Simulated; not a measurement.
# ZrN2 (singlet): from Hartree-Fock to the top rungs, def2-SVP

One table from this session's results is given with a row withheld; the runs are named, their logs left out.

The runs use an electronic-structure code, Gaussian basis; def2-SVP, core rule «outside noble gas», up to 6 orbitals frozen.

To be run: UHF; CCSD(T) on RHF; CCSD(T) on UHF; CISD; CCSDT(Q) on RHF; CASSCF and MRCISD+Q, 8 electrons in 8 orbitals; CASSCF and NEVPT2, 8 electrons in 8 orbitals.

19 further runs of the same task are left out: 12 that didn't finish, 7 set aside as unsound or not needed.

### What is computed

The geometry is a PBE0/def2-TZVP stationary point (not a proven minimum). No spin-orbit coupling is included. Elements past krypton take def2 core potentials.

3 atoms, charge 0, spin multiplicity 1.

Atoms are counted from 1 here; the program's logs count them from 0.

Bond lengths: Zr1–N2 2.050 Å, N2–N3 1.125 Å. Angles: Zr1–N2–N3 180.0°.

Set-up of the first run:

File in.yaml:

```yaml
crystal:
  periodic: [false, false, false]
  atoms:
    - {symbol: Zr, position_ang: [0.000000, 0.000000, 1.741771]}
    - {symbol: N, position_ang: [0.000000, 0.000000, -0.308549]}
    - {symbol: N, position_ang: [0.000000, 0.000000, -1.433222]}
basis:
  gaussian: {orbitals: def2-SVP}
magnetization: {spin_polarized: true, initial_magnetization: 0}
hamiltonian: {xc: hf}
output: {orbitals: {seedname: orbitals}}
```

Launch:

```sh
$ dft run in.yaml --threads 1 --pin off --events-out ev --progress --plain --max-ram 2393MiB
```

Among the steps run: UHF; CCSD(T) on RHF; CCSD(T) on UHF; CISD; CCSDT(Q) on RHF; CASSCF and MRCISD+Q, 8 electrons in 8 orbitals; CASSCF and NEVPT2, 8 electrons in 8 orbitals.

One of the session's tables, all rows but one given; the rest of the session is left out.

It belongs to the step «Misses and costs». 

| method | from RCCSDT(Q) (meV) |
| --- | --- |
| RHF | +11824.1 |
| UHF | +10685.3 |
| RMP2 | +1186.2 |
| UMP2 | +875.8 |
| RCCSD | +810.8 |
| UCCSD | ? |
| RCCSD(T) | +196.1 |
| UCCSD(T) | -219.9 |
| RCCSDT | +115.9 |
| RCCSDT(Q) | 0 |

Q: Estimate the row for UCCSD from the others.

As computed: from RCCSDT(Q) (meV): +319.6. In the column «from RCCSDT(Q) (meV)» it lies between RCCSD(T) (+196.1) and RCCSD (+810.8).

Not comparable, so not listed: CISD; CASSCF and NEVPT2, 8 electrons in 8 orbitals (they don't share determinant, frozen orbitals or solution with the rows shown, or repeat one).

Left out of the table: CASSCF frontier, MRCISD frontier, MRCISD+Q frontier (the active space lost an orbital or holds another state than full CI finds).

Caveats from the session: The determinant is far from a pure spin state, so its energy mixes those of several spin states (harmless only where they are near-degenerate, as at dissociation). The program flags UCCSD(T) as in doubt, so those rows may rest on another solution; read them beside their warnings. Warnings: restricted reference is unstable; spin contamination; coupled cluster took another determinant than the lowest; large T1 diagnostic. Restricted and unrestricted rows rest on different reference determinants; where their highest levels disagree by more than a few hundredths of an eV, they describe different states and don't form one ladder. Warnings in the runs' records: passed over end, large orbital response.

Time and hardware: 7 timed runs behind this (inputs of 3 atoms) took 5.5 s to 4 min of wall time each (median 71 s), on one thread of Arm Neoverse V1. For example: CCSDT(Q)/def2-SVP, 78 s; CCSD(T)/def2-SVP (2 runs), 10 s to 4 min each. Each time covers all that its run computed. The hosts were shared with other jobs. The program was a development build.
